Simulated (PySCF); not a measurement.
# GeN: basis, grid and Hamiltonian, part 2 of 4

PySCF 2.14.0; each run moves one setting of the base script, with the edits that it forces. The steps go on from the part before.

## Step 4: Jorge-dzp

Edit 2 changes basis set: aug-cc-pvdz → jorge-dzp.

Input file input.py:

```python
from pyscf import gto, scf

mol = gto.M(
    atom='Ge 0 0 0; N 0 0 2.087',
    basis='jorge-dzp',
    charge=0,
    spin=1,
    verbose=4,
)
mf = scf.UHF(mol)
mf.kernel()
mf.analyze()
print('orbital energies (hartree):', [e[max(0, n-3):n+3].round(4) for e, n in zip(mf.mo_energy, mol.nelec)])
```

The run is started by

```console
$ OMP_NUM_THREADS=1 python input.py
```

What it wrote:

```text
[... 14 set-up lines left out, the same as in an earlier log ...]
number of shells = 24
number of NR pGTOs = 112
number of NR cGTOs = 58
basis = jorge-dzp
[... 2 set-up lines left out, the same as in an earlier log ...]
******** <class 'pyscf.scf.uhf.UHF'> ********
method = UHF
[... 10 set-up lines left out, the same as in an earlier log ...]
direct_scf = True
direct_scf_tol = 1e-13
[... 2 set-up lines left out, the same as in an earlier log ...]
init E= -2126.24361228822
[... the frontier-level lines of each cycle are left out ...]

cycle= 1 E= -2129.49625621204  delta_E= -3.25  |g|= 0.646  |ddm|= 1.25
cycle= 2 E= -2129.43539929312  delta_E= 0.0609  |g|= 0.536  |ddm|= 0.816
cycle= 3 E= -2129.55408832408  delta_E= -0.119  |g|= 0.195  |ddm|= 0.627
cycle= 4 E= -2129.57800798989  delta_E= -0.0239  |g|= 0.0386  |ddm|= 0.198
cycle= 5 E= -2129.58117765796  delta_E= -0.00317  |g|= 0.0313  |ddm|= 0.062
cycle= 6 E= -2129.58425436674  delta_E= -0.00308  |g|= 0.0348  |ddm|= 0.0553
cycle= 7 E= -2129.57862810503  delta_E= 0.00563  |g|= 0.026  |ddm|= 0.12
cycle= 8 E= -2129.57869936417  delta_E= -7.13e-05  |g|= 0.0171  |ddm|= 0.0971
cycle= 9 E= -2129.58086652407  delta_E= -0.00217  |g|= 0.00968  |ddm|= 0.119
cycle= 10 E= -2129.58120772413  delta_E= -0.000341  |g|= 0.00716  |ddm|= 0.0361
cycle= 11 E= -2129.58163009872  delta_E= -0.000422  |g|= 0.00446  |ddm|= 0.0604
cycle= 12 E= -2129.5818064869  delta_E= -0.000176  |g|= 0.00158  |ddm|= 0.0596
cycle= 13 E= -2129.58181748161  delta_E= -1.1e-05  |g|= 0.00113  |ddm|= 0.0103
cycle= 14 E= -2129.58182334424  delta_E= -5.86e-06  |g|= 0.000895  |ddm|= 0.0053
cycle= 15 E= -2129.58182978048  delta_E= -6.44e-06  |g|= 0.000649  |ddm|= 0.00888
cycle= 16 E= -2129.58183559508  delta_E= -5.81e-06  |g|= 0.000505  |ddm|= 0.00998
cycle= 17 E= -2129.58183666116  delta_E= -1.07e-06  |g|= 0.000494  |ddm|= 0.00201
cycle= 18 E= -2129.58183703957  delta_E= -3.78e-07  |g|= 0.000536  |ddm|= 0.000512
cycle= 19 E= -2129.58183625258  delta_E= 7.87e-07  |g|= 0.000153  |ddm|= 0.00473
cycle= 20 E= -2129.58183631319  delta_E= -6.06e-08  |g|= 4.58e-05  |ddm|= 0.00157
cycle= 21 E= -2129.58183632184  delta_E= -8.66e-09  |g|= 2.17e-05  |ddm|= 0.000343
cycle= 22 E= -2129.58183632316  delta_E= -1.32e-09  |g|= 3.77e-06  |ddm|= 0.000151
cycle= 23 E= -2129.5818363232  delta_E= -3.55e-11  |g|= 1.24e-06  |ddm|= 2.41e-05
Extra cycle  E= -2129.5818363232  delta_E= -2.27e-12  |g|= 9.75e-07  |ddm|= 2.72e-06
converged SCF energy = -2129.5818363232  <S^2> = 0.79265037  2S+1 = 2.0422051
**** SCF Summaries ****
Total Energy =                       -2129.581836323202424
Nuclear Repulsion Energy =              56.797170697690461
One-electron Energy =                -3081.549763359850658
Two-electron Energy =                  895.170756338957631
Two-electron Coulomb Energy =          979.076409172719195
DFT Exchange-Correlation Energy =      -83.905652833761565
**** MO energy ****
                             alpha | beta                alpha | beta
MO #1   energy= -405.283589096026  | -405.283742261367  occ= 1 | 1
MO #2   energy= -52.1919507009941  | -52.1919037820509  occ= 1 | 1
MO #3   energy= -46.282902471601   | -46.2826839532713  occ= 1 | 1
MO #4   energy= -46.2821972960481  | -46.2816790373381  occ= 1 | 1
MO #5   energy= -46.2806106793097  | -46.2815839601388  occ= 1 | 1
MO #6   energy= -15.6069092142895  | -15.5785629904444  occ= 1 | 1
MO #7   energy= -7.23927585811259  | -7.23941355856925  occ= 1 | 1
MO #8   energy= -5.21427529859654  | -5.21353219960399  occ= 1 | 1
MO #9   energy= -5.21026161741351  | -5.20864628048527  occ= 1 | 1
MO #10  energy= -5.20374732563805  | -5.20690580345227  occ= 1 | 1
MO #11  energy= -1.68509750917602  | -1.68456956838     occ= 1 | 1
MO #12  energy= -1.68419100938959  | -1.68344756184145  occ= 1 | 1
MO #13  energy= -1.67893471626123  | -1.6792161929547   occ= 1 | 1
MO #14  energy= -1.67365250901892  | -1.67390173901596  occ= 1 | 1
MO #15  energy= -1.67333634747152  | -1.6738933617904   occ= 1 | 1
MO #16  energy= -1.00597895709808  | -0.875803814896963 occ= 1 | 1
MO #17  energy= -0.594324347633123 | -0.577721883806558 occ= 1 | 1
MO #18  energy= -0.466345934282542 | -0.33762868884502  occ= 1 | 1
MO #19  energy= -0.382354268196569 | -0.308604339949318 occ= 1 | 1
MO #20  energy= -0.304884353125732 | -0.0219586865377455 occ= 1 | 0
MO #21  energy= -0.005220480471536 | 0.0201376790202741 occ= 0 | 0
MO #22  energy= 0.0157889189477245 | 0.156493144021895  occ= 0 | 0
MO #23  energy= 0.131226191456487  | 0.183756644073248  occ= 0 | 0
MO #24  energy= 0.406287771488913  | 0.409699464055151  occ= 0 | 0
MO #25  energy= 0.638782304793295  | 0.639359604151134  occ= 0 | 0
MO #26  energy= 0.644692284118069  | 0.648407527355919  occ= 0 | 0
MO #27  energy= 0.64932208191772   | 0.655487427448238  occ= 0 | 0
MO #28  energy= 0.739982876711891  | 0.818748046546877  occ= 0 | 0
MO #29  energy= 0.817404606760299  | 0.880329411872335  occ= 0 | 0
MO #30  energy= 0.849439330746706  | 0.89513561644441   occ= 0 | 0
MO #31  energy= 1.24638570957103   | 1.28763484530396   occ= 0 | 0
MO #32  energy= 2.03580009336658   | 2.04919234975978   occ= 0 | 0
MO #33  energy= 2.03822692953295   | 2.05008276734673   occ= 0 | 0
MO #34  energy= 2.04534568448614   | 2.05031311497157   occ= 0 | 0
MO #35  energy= 2.0468023244387    | 2.05050551699996   occ= 0 | 0
MO #36  energy= 2.05170779631334   | 2.05927339607049   occ= 0 | 0
MO #37  energy= 2.24810193829779   | 2.33211031668227   occ= 0 | 0
MO #38  energy= 2.2499465500166    | 2.33741514506605   occ= 0 | 0
MO #39  energy= 2.27057529839118   | 2.33842697536591   occ= 0 | 0
MO #40  energy= 2.31845916792089   | 2.36709691478579   occ= 0 | 0
MO #41  energy= 2.60074809473972   | 2.63067952636228   occ= 0 | 0
MO #42  energy= 10.0734299686504   | 10.0736619865858   occ= 0 | 0
MO #43  energy= 10.0735907563226   | 10.0738346780861   occ= 0 | 0
MO #44  energy= 10.0788362710695   | 10.0788396171813   occ= 0 | 0
MO #45  energy= 10.0806205854676   | 10.0806353801463   occ= 0 | 0
MO #46  energy= 10.0823419698598   | 10.0823183083684   occ= 0 | 0
MO #47  energy= 10.088064107841    | 10.0879883483212   occ= 0 | 0
MO #48  energy= 10.0885707123596   | 10.0884997590488   occ= 0 | 0
MO #49  energy= 19.62622613418     | 19.6268273383418   occ= 0 | 0
MO #50  energy= 19.6288573367807   | 19.6303374349767   occ= 0 | 0
MO #51  energy= 19.7039959035999   | 19.7011151310503   occ= 0 | 0
MO #52  energy= 26.1978584589701   | 26.2195856385042   occ= 0 | 0
MO #53  energy= 30.5086840192329   | 30.5085960092169   occ= 0 | 0
MO #54  energy= 122.773476875607   | 122.773649815409   occ= 0 | 0
MO #55  energy= 122.775286107641   | 122.775779622106   occ= 0 | 0
MO #56  energy= 122.830759174758   | 122.829690622308   occ= 0 | 0
MO #57  energy= 394.143639838518   | 394.143560109961   occ= 0 | 0
MO #58  energy= 2684.26291640962   | 2684.26290049373   occ= 0 | 0

To work with the spin densities directly, `use mulliken_meta_spin()` only printing them here.

 ** Mulliken spin pop alpha/beta on meta-lowdin orthogonal AOs **
 ** Mulliken Spin Density (per AO)  **
spin_pop of  0 Ge 1s        0.00000
spin_pop of  0 Ge 2s        0.00000
spin_pop of  0 Ge 3s        0.00000
spin_pop of  0 Ge 4s        0.01160
spin_pop of  0 Ge 5s       -0.00020
spin_pop of  0 Ge 6s       -0.00001
spin_pop of  0 Ge 7s       -0.00002
spin_pop of  0 Ge 8s       -0.00000
spin_pop of  0 Ge 2px       0.00000
spin_pop of  0 Ge 2py       0.00000
spin_pop of  0 Ge 2pz      -0.00000
spin_pop of  0 Ge 3px       0.00000
spin_pop of  0 Ge 3py       0.00001
spin_pop of  0 Ge 3pz      -0.00001
spin_pop of  0 Ge 4px       0.05487
spin_pop of  0 Ge 4py       0.10278
spin_pop of  0 Ge 4pz      -0.15788
spin_pop of  0 Ge 5px       0.00007
spin_pop of  0 Ge 5py       0.00033
spin_pop of  0 Ge 5pz       0.00012
spin_pop of  0 Ge 6px      -0.00000
spin_pop of  0 Ge 6py       0.00000
spin_pop of  0 Ge 6pz      -0.00000
spin_pop of  0 Ge 7px       0.00001
spin_pop of  0 Ge 7py       0.00004
spin_pop of  0 Ge 7pz       0.00002
spin_pop of  0 Ge 3dxy      0.00000
spin_pop of  0 Ge 3dyz     -0.00001
spin_pop of  0 Ge 3dz^2     0.00003
spin_pop of  0 Ge 3dxz      0.00002
spin_pop of  0 Ge 3dx2-y2    0.00000
spin_pop of  0 Ge 4dxy     -0.00000
spin_pop of  0 Ge 4dyz     -0.00004
spin_pop of  0 Ge 4dz^2     0.00010
spin_pop of  0 Ge 4dxz      0.00018
spin_pop of  0 Ge 4dx2-y2   -0.00000
spin_pop of  0 Ge 4f-3     -0.00000
spin_pop of  0 Ge 4f-2      0.00000
spin_pop of  0 Ge 4f-1     -0.00000
spin_pop of  0 Ge 4f+0      0.00000
spin_pop of  0 Ge 4f+1      0.00000
spin_pop of  0 Ge 4f+2      0.00000
spin_pop of  0 Ge 4f+3     -0.00000
spin_pop of  1 N 1s       -0.00000
spin_pop of  1 N 2s        0.00830
spin_pop of  1 N 3s       -0.00105
spin_pop of  1 N 4s       -0.00008
spin_pop of  1 N 2px       0.88047
spin_pop of  1 N 2py      -0.04122
spin_pop of  1 N 2pz       0.14000
spin_pop of  1 N 3px       0.00432
spin_pop of  1 N 3py      -0.00234
spin_pop of  1 N 3pz      -0.00088
spin_pop of  1 N 3dxy      0.00001
spin_pop of  1 N 3dyz      0.00012
spin_pop of  1 N 3dz^2    -0.00005
spin_pop of  1 N 3dxz      0.00041
spin_pop of  1 N 3dx2-y2    0.00002
 ** Mulliken Spin Density (per atom)  **
spin density of  0 Ge =      0.01198
spin density of  1 N =      0.98802
 ** Mulliken pop alpha/beta on meta-lowdin orthogonal AOs **
 ** Mulliken pop       alpha | beta **
pop of  0 Ge 1s        0.99943 | 0.99943
pop of  0 Ge 2s        0.99947 | 0.99947
pop of  0 Ge 3s        0.99941 | 0.99941
pop of  0 Ge 4s        0.94159 | 0.92999
pop of  0 Ge 5s        0.00255 | 0.00276
pop of  0 Ge 6s        0.00024 | 0.00025
pop of  0 Ge 7s        0.00058 | 0.00060
pop of  0 Ge 8s        0.00131 | 0.00131
pop of  0 Ge 2px       0.99991 | 0.99991
pop of  0 Ge 2py       0.99991 | 0.99991
pop of  0 Ge 2pz       0.99991 | 0.99991
pop of  0 Ge 3px       0.99985 | 0.99985
pop of  0 Ge 3py       0.99988 | 0.99988
pop of  0 Ge 3pz       0.99990 | 0.99990
pop of  0 Ge 4px       0.07401 | 0.01914
pop of  0 Ge 4py       0.40382 | 0.30104
pop of  0 Ge 4pz       0.34749 | 0.50537
pop of  0 Ge 5px       0.00021 | 0.00014
pop of  0 Ge 5py       0.00154 | 0.00121
pop of  0 Ge 5pz       0.00197 | 0.00185
pop of  0 Ge 6px       0.00002 | 0.00002
pop of  0 Ge 6py       0.00002 | 0.00002
pop of  0 Ge 6pz       0.00006 | 0.00006
pop of  0 Ge 7px       0.00013 | 0.00012
pop of  0 Ge 7py       0.00030 | 0.00026
pop of  0 Ge 7pz       0.00034 | 0.00033
pop of  0 Ge 3dxy      0.99998 | 0.99998
pop of  0 Ge 3dyz      0.99989 | 0.99991
pop of  0 Ge 3dz^2     0.99966 | 0.99963
pop of  0 Ge 3dxz      0.99994 | 0.99992
pop of  0 Ge 3dx2-y2    0.99998 | 0.99998
pop of  0 Ge 4dxy      0.00002 | 0.00002
pop of  0 Ge 4dyz      0.00032 | 0.00037
pop of  0 Ge 4dz^2     0.00098 | 0.00088
pop of  0 Ge 4dxz      0.00022 | 0.00004
pop of  0 Ge 4dx2-y2    0.00002 | 0.00002
pop of  0 Ge 4f-3      0.00000 | 0.00000
pop of  0 Ge 4f-2      0.00000 | 0.00000
pop of  0 Ge 4f-1      0.00000 | 0.00000
pop of  0 Ge 4f+0      0.00000 | 0.00000
pop of  0 Ge 4f+1      0.00000 | 0.00000
pop of  0 Ge 4f+2      0.00000 | 0.00000
pop of  0 Ge 4f+3      0.00000 | 0.00000
pop of  1 N 1s        0.99999 | 1.00000
pop of  1 N 2s        0.94592 | 0.93762
pop of  1 N 3s        0.00047 | 0.00152
pop of  1 N 4s        0.00004 | 0.00013
pop of  1 N 2px       0.92009 | 0.03961
pop of  1 N 2py       0.58284 | 0.62406
pop of  1 N 2pz       0.75246 | 0.61246
pop of  1 N 3px       0.00519 | 0.00086
pop of  1 N 3py       0.01096 | 0.01330
pop of  1 N 3pz       0.00470 | 0.00558
pop of  1 N 3dxy      0.00011 | 0.00010
pop of  1 N 3dyz      0.00051 | 0.00039
pop of  1 N 3dz^2     0.00104 | 0.00108
pop of  1 N 3dxz      0.00044 | 0.00003
pop of  1 N 3dx2-y2    0.00037 | 0.00035
In total            20.00000 | 19.00000
 ** Mulliken atomic charges   ( Nelec_alpha | Nelec_beta ) **
charge of  0Ge =      0.46222  (    15.77488     15.76290 )
charge of  1N =     -0.46222  (     4.22512      3.23710 )
Dipole moment(X, Y, Z, Debye): -0.00000,  0.00000, -4.24561
orbital energies (hartree): [array([-0.4663, -0.3824, -0.3049, -0.0052,  0.0158,  0.1312]), array([-0.5777, -0.3376, -0.3086, -0.022 ,  0.0201,  0.1565])]
```

Run time: 1.3 s. Hardware: 1 thread of Arm Neoverse V2, shared host.

Result: E(SCF) = -2129.581836 Eh (+1.4574 eV from the base), ⟨S²⟩ = 0.793, μ = 4.25 D.

(Continued in part 3 of 4.)
